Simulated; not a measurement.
# Br2H2OSi: the cost of one run

All numbers are computed with the Python package of the program. Level of theory: Hartree-Fock/def2-SVP.

### Step 1. The system

Bond lengths: O1–Si2 1.630 Å, Si2–Br3 2.197 Å, Si2–Br4 2.128 Å, O1–H5 1.014 Å, Si2–H6 1.481 Å. Angles: O1–Si2–Br3 106.2°, O1–Si2–Br4 109.4°, O1–Si2–H6 109.1°, Br3–Si2–Br4 108.5°, Br3–Si2–H6 112.1°, Br4–Si2–H6 111.4°, Si2–O1–H5 115.1°.

No structure file is read: the coordinates are typed or built in the script.

### Step 2. The code

bend.py reads:

```python
"""Bending curve of Br2H2OSi."""

import warnings

import dft as az
from ase import Atoms

warnings.simplefilter("ignore", az.DeckWarning)

atoms = Atoms(["O", "Si", "Br", "Br", "H", "H"], positions=[
    [0.5064, 1.1912, -0.345],
    [0.0181, -0.1882, 0.373],
    [0.9549, -1.8268, -0.7505],
    [-2.0942, -0.3691, 0.1939],
    [0.2155, 1.2997, -1.3099],
    [0.4414, -0.1708, 1.7924],
])

# start the scan from a relaxed geometry
first = (
    az.Crystal.molecule_from_ase(atoms).calculation()
    .basis(gaussian="def2-SVP")
    .functional("HF")
    .accuracy("medium")
    .relax(force_tolerance=0.02, max_steps=80)
)
atoms.positions = first.run().report["positions_ang"]

rows = []
for angle in [90, 100, 110, 120, 135, 150, 165, 179]:
    bent = atoms.copy()
    bent.set_angle(1, 0, 4, angle, indices=[4])
    model = (
        az.Crystal.molecule_from_ase(bent).calculation()
        .basis(gaussian="def2-SVP")
        .functional("HF")
        .accuracy("medium")
    )
    rows.append((angle, model.run().report["free_energy_ev"]))
floor = min(e for _, e in rows)
for angle, e in rows:
    print(f"angle Si1-O0-H4 = {angle:3d} deg   {1000 * (e - floor):9.1f} meV")
```

### Step 3. The input behind the calls

The package turns the script's settings into the engine's input (first run):

```yaml
crystal:
  periodic: [false, false, false]
  atoms:
    - { symbol: O, position_ang: [0.5064, 1.1912, -0.345] }
    - { symbol: Si, position_ang: [0.0181, -0.1882, 0.373] }
    - { symbol: Br, position_ang: [0.9549, -1.8268, -0.7505] }
    - { symbol: Br, position_ang: [-2.0942, -0.3691, 0.1939] }
    - { symbol: H, position_ang: [0.2155, 1.2997, -1.3099] }
    - { symbol: H, position_ang: [0.4414, -0.1708, 1.7924] }
accuracy: medium
basis:
  gaussian:
    orbitals: def2-SVP
hamiltonian:
  xc: hf
relax:
  f_tol: 0.02
  max_steps: 80
```

### Step 4. The run

Launch:

```console
$ python bend.py
```

**Question.** How long does this script take on 1 thread of Arm Neoverse V2, shared host, and how much memory does it need?

About 40 s, with a peak of 0.32 GiB.
